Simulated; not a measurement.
# SrNbO3: what a guessed cell relaxes into, part 3 of 4

Where does this trial cell of SrNbO3 go when cell and atoms are let free, and does the end survive a random kick?

DFT PBE, scalar-relativistic, plane waves, PAW. The steps go on from the part before.

## Step 4: Full relaxation

The end of the coarse run is made exact in the group found at a tolerance of 0.06 Å and reduced to its primitive cell.

The input, input.yaml:

```yaml
crystal:
  lattice:
    - [4.0660075454, 0.0, 0.0]
    - [0.0, 4.0660075454, 0.0]
    - [0.0, 0.0, 4.0660075454]
  atoms:
    - { symbol: Sr, position: [0.0, 0.0, 0.0] }
    - { symbol: Nb, position: [0.5, 0.5, 0.5] }
    - { symbol: O, position: [0.5, 0.0, 0.5] }
    - { symbol: O, position: [0.0, 0.5, 0.5] }
    - { symbol: O, position: [0.5, 0.5, 0.0] }
basis:
  ecutwfc: 420
kpoints:
  mp_grid: { grid: [10, 10, 10] }
hamiltonian:
  xc: pbe
scf:
  occupations: { method: gaussian, width: 0.1 }
output:
  forces: true
  stress: true
  eigenvalues: true
  write_density: true
  write_potential: true
  elf: true
  volumetric_format: npy
relax:
  adjacent_minimum: "off"
  f_tol: 0.01
  max_steps: 80
  cell: { stress_tol: 0.05 }
```

Run with:

```console
$ dft run input.yaml --threads 1 --pin off --max-ram 2560MiB --backend cpu --events-out ev --progress --plain --runs-dir out
```

Log:

```text
Warning: RAYON_NUM_THREADS=1 ignored (pool sized by the plan → 1); use --threads N
Engine: dft, x86_64-unknown-linux-gnu
Pseudopotentials: kind: paw
Pseudopotential: Sr, paw, valence charge 10, recommended cutoff 420 eV (normal), Sr.paw
Pseudopotential: Nb, paw, valence charge 13, recommended cutoff 420 eV (normal), Nb.paw
Pseudopotential: O, paw, valence charge 6, recommended cutoff 420 eV (normal), O.paw
Functional definition: PBE
  parameter kappa = 0.804
  parameter beta = 0.06672455060314922
  exchange = pbe_x(kappa = kappa, mu = beta*pi^2/3)
  correlation = pbe_c(beta = beta)
Crystal: 5 atoms, lattice volume = 67.221 Å³
Basis set: ecut = 420 eV, 1357 PW (Γ), exchange–correlation on 60×60×60 points (8 copies of the dense FFT grid, shifted against one another)
Bands: 26, of which v1, the nominal top of the filled ones, is band 21 counted from 1 (20 counted from 0)
Symmetry: 48 space group operations
Space group: Pm-3m (ITA 221), of the structure as read, at distance tolerance 4.1e-5 Å
k-points: 56 of 1000
Non-local potential: Sr, projectors of the file, l = 0: 3, l = 1: 2, l = 2: 2
Non-local potential: Nb, projectors of the file, l = 0: 3, l = 1: 2, l = 2: 2, l = 3: 1
Non-local potential: O, projectors of the file, l = 0: 2, l = 1: 2, l = 2: 1
PAW form: soft (Blöchl's): semilocal exchange-correlation on the pseudo side does not see the compensation charge
PAW one-centre angular grid: Sr, 110 points (default); XC on 64 Gauss nodes
PAW one-centre angular grid: Nb, 590 points (default); XC on 64 Gauss nodes
PAW one-centre angular grid: O, 110 points (default); XC on 64 Gauss nodes
Initial density: superposition of atomic densities (neutral atoms: chi_scale 0, normalization atom), corrected by the library's trained network
Initial wavefunctions: pseudopotential atomic-orbital guess
Functional: x = pbe(κ = 0.804, μ = 0.2195149727645171), c = pbe(β = 0.06672455060314922)
SCF iter   1: F=—  HF=-9805.522332 eV  |F-HF|=—  |Δ(HF+E_count)|=         —  Δρ=1.63e-3  dr2=7.47e-4  ethr=1.77e-3  ⟨swp⟩=6.8  Hψ=7612  notcnv=0
preconditioner: auto → Kerker (q_TF=auto, 2.512 Å⁻¹)  [metal: Δε(μ)=0.050 eV  Ē_g=13.260 eV  σ=0.100 eV  W_gap=0.27  n_scr=18 (ndim 8)  ℏωp=25.2 eV  f_vac=0.002  D(μ)=1.97/eV (n_scr^D=18)]
SCF iter   2: F=—  HF=-9805.524748 eV  |F-HF|=—  |Δ(HF+E_count)|=   2.42e-3  Δρ=8.41e-4  dr2=3.58e-4  ethr=1.82e-6  ⟨swp⟩=3.1  Hψ=3481  notcnv=0  defer=3
SCF iter   3: F=—  HF=-9805.524827 eV  |F-HF|=—  |Δ(HF+E_count)|=   7.88e-5  Δρ=4.36e-4  dr2=8.68e-5  ethr=8.73e-7  ⟨swp⟩=2.0  Hψ=2192  notcnv=0  defer=3
SCF iter   4: F=—  HF=-9805.524872 eV  |F-HF|=—  |Δ(HF+E_count)|=   4.54e-5  Δρ=2.42e-4  dr2=4.66e-5  ethr=2.12e-7  ⟨swp⟩=2.0  Hψ=2262  notcnv=0  defer=3
SCF iter   5: F=—  HF=-9805.524873 eV  |F-HF|=—  |Δ(HF+E_count)|=   1.42e-6  Δρ=8.39e-5  dr2=8.34e-6  ethr=1.14e-7  ⟨swp⟩=2.2  Hψ=1864  notcnv=0  defer=3
SCF iter   6: F=—  HF=-9805.524872 eV  |F-HF|=—  |Δ(HF+E_count)|=   1.33e-6  Δρ=3.52e-5  dr2=1.38e-6  ethr=2.03e-8  ⟨swp⟩=2.2  Hψ=1916  notcnv=0  defer=3
SCF iter   7: F=—  HF=-9805.524872 eV  |F-HF|=—  |Δ(HF+E_count)|=   3.70e-7  Δρ=1.42e-5  dr2=2.50e-7  ethr=3.36e-9  ⟨swp⟩=2.4  Hψ=1972  notcnv=0  defer=3
SCF iter   8: F=-9805.524872 eV  HF=-9805.524872 eV  |F-HF|=7.66e-8  |Δ(HF+E_count)|=   6.02e-8  Δρ=9.08e-6  dr2=9.01e-8  ethr=2.44e-10  ⟨swp⟩=12.4  Hψ=10286  notcnv=0
SCF 1 converged in 8 iterations: F = -9805.524872 eV  dr2 = 9.01e-8
relax step   1: F+E_penalty+E_count = -9805.52487155 eV  Δ(F+E_penalty+E_count) = +0.000e0 eV  max|allowed force component| = 2.648e-29 eV/Å  Δτ_max = 0.0000 Å  P = -0.537 GPa  Ω = 67.221 Å³  (8 SCF iters, dr2 threshold 1.00e-7 eV, accepted)
Crystal: 5 atoms, lattice volume = 66.964 Å³
Initial density: handed on by an earlier stage of this run
Initial wavefunctions: those handed on with the density
iter 1 solved again at ethr=2.56e-7 eV; its pass at ethr=3.10e-3 eV (dr2=1.05e-4 eV) is discarded
SCF iter   1: F=—  HF=-9805.525988 eV  |F-HF|=—  |Δ(HF+E_count)|=         —  Δρ=4.31e-4  dr2=7.83e-5  ethr=2.56e-7  ⟨swp⟩=2.0  Hψ=7852  notcnv=0
preconditioner: auto → Kerker (q_TF=auto, 2.514 Å⁻¹)  [metal: Δε(μ)=0.049 eV  Ē_g=13.297 eV  σ=0.100 eV  W_gap=0.27  n_scr=18 (ndim 8)  ℏωp=25.3 eV  f_vac=0.003  D(μ)=1.96/eV (n_scr^D=18)]
SCF iter   2: F=—  HF=-9805.526008 eV  |F-HF|=—  |Δ(HF+E_count)|=   1.99e-5  Δρ=1.61e-4  dr2=1.08e-5  ethr=1.91e-7  ⟨swp⟩=2.0  Hψ=2245  notcnv=0
SCF iter   3: F=—  HF=-9805.526007 eV  |F-HF|=—  |Δ(HF+E_count)|=   7.38e-7  Δρ=8.54e-5  dr2=3.71e-6  ethr=2.64e-8  ⟨swp⟩=1.0  Hψ=1457  notcnv=0
SCF iter   4: F=-9805.526007 eV  HF=-9805.526007 eV  |F-HF|=1.04e-8  |Δ(HF+E_count)|=   6.12e-9  Δρ=1.86e-5  dr2=2.97e-7  ethr=1.22e-9  ⟨swp⟩=8.3  Hψ=11384  notcnv=0
SCF 2 converged in 4 iterations: F = -9805.526007 eV  dr2 = 2.97e-7
relax step   2: F+E_penalty+E_count = -9805.52600694 eV  Δ(F+E_penalty+E_count) = -1.135e-3 eV  max|allowed force component| = 1.998e-30 eV/Å  Δτ_max = 0.0000 Å  P = +0.146 GPa  Ω = 66.964 Å³  energy of the carried Pulay correction = +8.186e-4 eV  (4 SCF iters, dr2 threshold 5.00e-7 eV, accepted)
Crystal: 5 atoms, lattice volume = 67.019 Å³
iter 1 solved again at ethr=1.38e-8 eV; its pass at ethr=3.10e-3 eV (dr2=5.66e-6 eV) is discarded
SCF iter   1: F=—  HF=-9805.525821 eV  |F-HF|=—  |Δ(HF+E_count)|=         —  Δρ=1.02e-4  dr2=4.05e-6  ethr=1.38e-8  ⟨swp⟩=2.0  Hψ=7900  notcnv=0
preconditioner: auto → Kerker (q_TF=auto, 2.514 Å⁻¹)  [metal: Δε(μ)=0.049 eV  Ē_g=13.290 eV  σ=0.100 eV  W_gap=0.27  n_scr=18 (ndim 8)  ℏωp=25.3 eV  f_vac=0.003  D(μ)=1.97/eV (n_scr^D=18)]
SCF iter   2: F=—  HF=-9805.525857 eV  |F-HF|=—  |Δ(HF+E_count)|=   3.64e-5  Δρ=3.30e-5  dr2=4.01e-7  ethr=9.87e-9  ⟨swp⟩=2.2  Hψ=2627  notcnv=0
SCF iter   3: F=—  HF=-9805.525857 eV  |F-HF|=—  |Δ(HF+E_count)|=   6.57e-8  Δρ=1.66e-5  dr2=8.64e-8  ethr=1.29e-10  ⟨swp⟩=9.0  Hψ=9402  notcnv=0
SCF iter   4: F=-9805.525857 eV  HF=-9805.525857 eV  |F-HF|=4.18e-11  |Δ(HF+E_count)|=   1.75e-8  Δρ=2.10e-6  dr2=2.24e-9  ethr=1.29e-10  ⟨swp⟩=9.3  Hψ=9626  notcnv=0
SCF 3 converged in 4 iterations: F = -9805.525857 eV  dr2 = 2.24e-9
relax step   3: F+E_penalty+E_count = -9805.52585705 eV  Δ(F+E_penalty+E_count) = +1.499e-4 eV  max|allowed force component| = 5.193e-30 eV/Å  Δτ_max = 0.0000 Å  P = -0.002 GPa  Ω = 67.019 Å³  energy of the carried Pulay correction = +6.442e-4 eV  (4 SCF iters, dr2 threshold 5.31e-8 eV, accepted)
Initial wavefunctions: pseudopotential atomic-orbital guess (no wavefunctions were taken with the density)
iter 1 solved again at ethr=1.65e-6 eV; its pass at ethr=3.10e-3 eV (dr2=6.76e-4 eV) is discarded
SCF iter   1: F=—  HF=-9805.525235 eV  |F-HF|=—  |Δ(HF+E_count)|=         —  Δρ=2.95e-5  dr2=1.38e-7  ethr=1.65e-6  ⟨swp⟩=3.1  Hψ=11239  notcnv=0
eigensolver tolerance schedule: the retry pair's looser diagonalisation over-reported the residual by 4892.80 of it (diagonalisation noise at an unbounded share of the residual, at the tolerance the schedule requests for it); recorded, not acted on — ethr = c·dr2/N_el stays at c = 1.0e-1
SCF iter   2: F=—  HF=-9805.525267 eV  |F-HF|=—  |Δ(HF+E_count)|=   3.24e-5  Δρ=1.28e-5  dr2=4.40e-8  ethr=3.37e-10  ⟨swp⟩=3.9  Hψ=3787  notcnv=0
SCF iter   3: F=—  HF=-9805.525267 eV  |F-HF|=—  |Δ(HF+E_count)|=   8.48e-9  Δρ=7.92e-6  dr2=9.40e-9  ethr=1.07e-10  ⟨swp⟩=2.1  Hψ=1750  notcnv=0
SCF iter   4: F=—  HF=-9805.525267 eV  |F-HF|=—  |Δ(HF+E_count)|=   9.50e-9  Δρ=1.11e-6  dr2=3.47e-10  ethr=2.29e-11  ⟨swp⟩=2.0  Hψ=1998  notcnv=0
SCF iter   5: F=—  HF=-9805.525267 eV  |F-HF|=—  |Δ(HF+E_count)|=  2.73e-11  Δρ=4.04e-7  dr2=6.13e-11  ethr=1.00e-12  ⟨swp⟩=8.2  Hψ=8377  notcnv=0
SCF iter   6: F=-9805.525267 eV  HF=-9805.525267 eV  |F-HF|=0.00e0  |Δ(HF+E_count)|=  9.09e-12  Δρ=1.18e-7  dr2=4.56e-12  ethr=1.00e-12  ⟨swp⟩=6.0  Hψ=6330  notcnv=0
SCF 4 converged in 6 iterations: F = -9805.525267 eV  dr2 = 4.56e-12
relax step   4: F+E_penalty+E_count = -9805.52526735 eV  Δ(F+E_penalty+E_count) = +5.897e-4 eV  max|allowed force component| = 4.286e-30 eV/Å  Δτ_max = 0.0000 Å  P = -0.019 GPa  Ω = 67.019 Å³  stress off target by 1.86e-2 GPa  SCF on the basis re-selected at this cell (its energy is not comparable with the rows above)  (6 SCF iters)
basis re-selected at this cell: Δ(F+E_penalty+E_count) = +5.897e-4 eV, ΔP = -0.017 GPa vs the last step (what re-selecting the basis moved, of the pressure what is left beyond the Pulay correction that the steps carried, after the strain that the cell walked since its last selection, with what the two solves' SCF thresholds leave and, on support functions, any second-order correction that the steps lacked; it is no measure of the basis error at this ecutwfc). This SCF's stress stands 1.86e-2 GPa from its target on what of the cell is left free (relax.cell.stress_tol is 5.00e-2 GPa) and its largest allowed force component is 4.29e-30 eV/Å (relax.f_tol is 1.00e-2 eV/Å): within both
SCF converged after 6 iterations
Free energy (F): -9805.525267 eV
Harris-Foulkes:  -9805.525267 eV  (|F-HF|=0.00e0)
Internal energy: -9805.515435 eV  (E = F + TS)
E sigma→0 (E₀):  -9805.520351 eV
Entropy (-TS):   -0.009833 eV (-1.967 meV/atom)
Fermi energy:    13.223810 eV
--- Per-component energies (eV) ---
  E_band       = -174.834322
  E_kinetic    = 1167.187194
  E_local      = -2472.822935  (includes V_loc(G=0)·N_el)
  E_nonlocal   = 461.947976
  E_hartree    = 791.429940
  E_xc         = -572.404386
  E_vxc        = -660.349614  (∫ρ·V_xc dr)
  E_paw        = -6240.979687  (= ΣΔE_a)
  E_vpaw       = -253.664161  (= ΣTr[D̂ρ^β])
  E_aug_tail   = 0.007355  (compensation charges beyond the density's cutoff)
  E_ewald      = -2939.880892
  E_smearing   = -0.009833  (= −TS)
  E_closure    = 0.000000  (closes the sum)
  Σ components = -9805.525267   (vs F -9805.525267, Δ=0.00e0)
--- Forces (eV/Å), atoms counted from 1 ---
  atom   1  Sr    -0.00000000    -0.00000000    -0.00000000
  atom   2  Nb    -0.00000000     0.00000000    -0.00000000
  atom   3  O      0.00000000    -0.00000000    -0.00000000
  atom   4  O     -0.00000000     0.00000000    -0.00000000
  atom   5  O     -0.00000000     0.00000000     0.00000000
  max |Σ_I F_I| component: 1.14e-29 eV/Å
--- Stress (GPa, compression-positive) ---
       -0.018633      -0.000000       0.000000
       -0.000000      -0.018633      -0.000000
        0.000000      -0.000000      -0.018633
  P = ⅓ Tr σ = -0.0186 GPa (-0.186 kbar)
--- Band table (eV; the first three rows and the last of 56) ---
  k-point 0: bands = ["-43.4704", "-23.2711", "-19.6492", "-19.6492", "-19.6492", "-7.2420", "-6.7142", "-6.7142", "-5.2382", "-5.2382", "-5.2382", "7.5585", "7.5585", "7.5585", "8.6113", "8.6113", "8.6113", "9.2505", "9.2505", "9.2505", "12.0872", "12.0872", "12.0872", "14.8950", "15.0314", "15.0314"]
  k-point 1: bands = ["-43.4702", "-23.2702", "-19.6626", "-19.6487", "-19.6487", "-7.2410", "-6.7117", "-6.6770", "-5.2359", "-5.2359", "-5.1889", "7.4042", "7.5394", "7.5394", "8.4841", "8.4841", "8.5404", "8.9154", "9.2049", "9.2049", "12.1110", "12.3540", "12.3540", "15.1038", "15.1818", "15.1831"]
  k-point 2: bands = ["-43.4697", "-23.2679", "-19.6972", "-19.6474", "-19.6474", "-7.2833", "-6.7051", "-6.5170", "-5.2301", "-5.2301", "-5.0702", "6.9228", "7.4884", "7.4884", "8.1802", "8.1802", "8.2715", "8.3652", "9.1339", "9.1339", "12.1751", "12.9946", "12.9946", "15.5017", "15.5768", "15.7343"]
  k-point 55: bands = ["-43.4646", "-23.2373", "-19.7802", "-19.7802", "-19.7802", "-5.8787", "-5.8787", "-5.8787", "-5.4170", "-5.4170", "-5.4170", "5.2523", "5.2523", "5.6343", "5.9927", "5.9927", "5.9927", "9.6703", "9.6703", "9.6703", "15.8167", "15.8167", "15.8167", "16.2194", "16.2194", "16.2194"]
--- Relaxed structure (3 steps of the walk, 3 accepted, 1 SCFs on fresh bases) ---
  F+E_penalty+E_count = -9805.52526735 eV   max|allowed force component| = 4.286e-30 eV/Å   (the final SCF, on the basis selected at the relaxed cell)
  cell:  # Å, volume = 67.0187 Å³
    - [4.061925512697518, -1.5246945393065618e-33, -5.376554428081033e-34]
    - [-1.5567933717130158e-33, 4.061925512697518, 2.407412430484045e-35]
    - [-5.376554428081033e-34, 2.407412430484045e-35, 4.061925512697518]
  atoms:
    - { symbol: Sr, position: [1.825588101103155e-36, 6.167527368869735e-37, -1.2335054735668656e-37] }
    - { symbol: Nb, position: [0.5, 0.5, 0.5] }
    - { symbol: O, position: [0.5, -1.8502582106415208e-37, 0.5] }
    - { symbol: O, position: [3.4538153261112486e-37, 0.5, 0.5] }
    - { symbol: O, position: [0.5, 0.5, -2.704837886613302e-48] }
```

Run time: 39 s. Hardware: 1 thread of Intel Xeon at 2.70GHz, shared host; peak memory 0.42 GiB.

Relaxation path:

```csv
step,E - E(step 1) (eV/cell),largest force component (eV/Å),pressure (GPa),volume (Å³)
1,0.0000,0.0000,-0.54,67.22
2,-0.0011,0.0000,0.15,66.96
3,-0.0010,0.0000,0.00,67.02
4,-0.0004,0.0000,-0.02,67.02
```

Step 1 is the start. Step 4 repeats the geometry before it on a plane-wave basis chosen anew for that cell, so its energy need not be comparable with the rows above.

|  | before | after | change |
| --- | --- | --- | --- |
| a (Å) | 4.066 | 4.062 | -0.1 % |
| b (Å) | 4.066 | 4.062 | -0.1 % |
| c (Å) | 4.066 | 4.062 | -0.1 % |
| volume (Å³/atom) | 13.44 | 13.40 | -0.3 % |
| shortest distance (Å) | 2.033 | 2.031 | -0.1 % |
| space group (0.01 Å) | Pm-3m | Pm-3m | same |

Forces and stress were held to the start's 48 operations: a distortion of lower symmetry was not tested.

Density in a lattice plane of the grid's cell (edges 4.06 and 4.06 Å, at 0.500 of the third edge), which holds Nb and O.

Ten even steps from ' ' (0.03 e/Å³) to '@' (7.27 e/Å³):
```
                ..--++%%%%%%++--..              
                ..::--++++++--::..              
                  ....::::::....                
                      ......                    
                        ..                      
                  ......::......                
::::....        ..::----==----::..        ....::
++==--::..    ..::--++******++--::..    ..::--==
%%##++--....  ..::++**********++::..  ....--++##
@@@@**==::......--++**********++--......::==**@@
%%##++--....  ..::++**********++::..  ....--++##
++==--::..    ..::--++******++--::..    ..::--==
::::....        ..::----==----::..        ....::
                  ......::......                
                        ..                      
                      ......                    
                  ....::::::....                
                ..::--++++++--::..              
                ..--++%%%%%%++--..              
                ..--**@@@@@@**--..              
```
Columns run along the first of these edges and rows up along the second, over one cell in 24 and 20 even steps from the bottom left corner. Atoms in the plane (fractional): Nb at (0.50, 0.50), O at (0.00, 0.50), O at (0.50, 1.00).

ELF in the same plane.

Ten even steps from '0' (0.01) to '9' (0.81):
```
000013689987678998631000
000012579999999997521000
100001357899999875310000
332111123556665532111123
765421111222222211112456
998642112345554321124689
999963124788888742136999
899984237998889973248999
579985248985458984258997
358985248974247984258985
579985248985458984258997
899984237998889973248999
999963124788888742136999
998642112345554321124689
765421111222222211112456
332111123556665532111123
100001357899999875310000
000012579999999997521000
000013689987678998631000
000014799975357999741000
```
Columns run along the first of these edges and rows up along the second, over one cell in 24 and 20 even steps from the bottom left corner. Atoms in the plane (fractional): Nb at (0.50, 0.50), O at (0.00, 0.50), O at (0.50, 1.00).

Both are smooth fields of the valence electrons: close to the nuclei they are not physical.

Outside the cores ELF peaks at 0.83 in the shell around O, 0.6 Å from O.

## Step 5: Reference for the kick test

The input, input.yaml:

```yaml
crystal:
  lattice:
    - [0.0, 4.0619255127, 0.0]
    - [0.0, 0.0, 4.0619255127]
    - [8.1238510254, 0.0, 0.0]
  atoms:
    - { symbol: Sr, position: [0.0, 1.0, 0.0] }
    - { symbol: Sr, position: [0.0, 0.0, 0.5] }
    - { symbol: Nb, position: [0.5, 0.5, 0.25] }
    - { symbol: Nb, position: [0.5, 0.5, 0.75] }
    - { symbol: O, position: [1.0, 0.5, 0.25] }
    - { symbol: O, position: [0.0, 0.5, 0.75] }
    - { symbol: O, position: [0.5, 0.5, 0.0] }
    - { symbol: O, position: [0.5, 0.5, 0.5] }
    - { symbol: O, position: [0.5, 0.0, 0.25] }
    - { symbol: O, position: [0.5, 1.0, 0.75] }
basis:
  ecutwfc: 420
kpoints:
  mp_grid: { grid: [6, 6, 4] }
hamiltonian:
  xc: pbe
scf:
  occupations: { method: gaussian, width: 0.2 }
  lower_state_search: "off"
output:
  forces: true
  stress: true
  eigenvalues: true
```

Run with:

```console
$ dft run input.yaml --threads 1 --pin off --max-ram 2560MiB --backend cpu --events-out ev --progress --plain --runs-dir out
```

Log, cut to the lines that bear on the results:

```text
Warning: RAYON_NUM_THREADS=1 ignored (pool sized by the plan → 1); use --threads N
[...]
[... 5 set-up lines as earlier in the session ...]
[...]
Crystal: 10 atoms, lattice volume = 134.037 Å³
[...]
  atom   5  O      0.00000000     0.00000000     0.00000000
  atom   6  O      0.00000000     0.00000000     0.00000000
  atom   7  O      0.00000000     0.00000000    -0.00000000
  atom   8  O      0.00000000     0.00000000     0.00000000
[...]
--- Stress (GPa, compression-positive) ---
       -0.660056       0.000000       0.000000
        0.000000       0.311217      -0.000000
        0.000000      -0.000000       0.311217
  P = ⅓ Tr σ = -0.0125 GPa (-0.125 kbar)
--- Band table (eV; the first three rows and the last of 30) ---
[...]
```

Wall time 16 s (1 thread of Intel Xeon at 2.70GHz, shared host); peak memory 0.49 GiB.

The cell holds 10 atoms, 2 times the relaxed one.

[end of part 3 of 4]
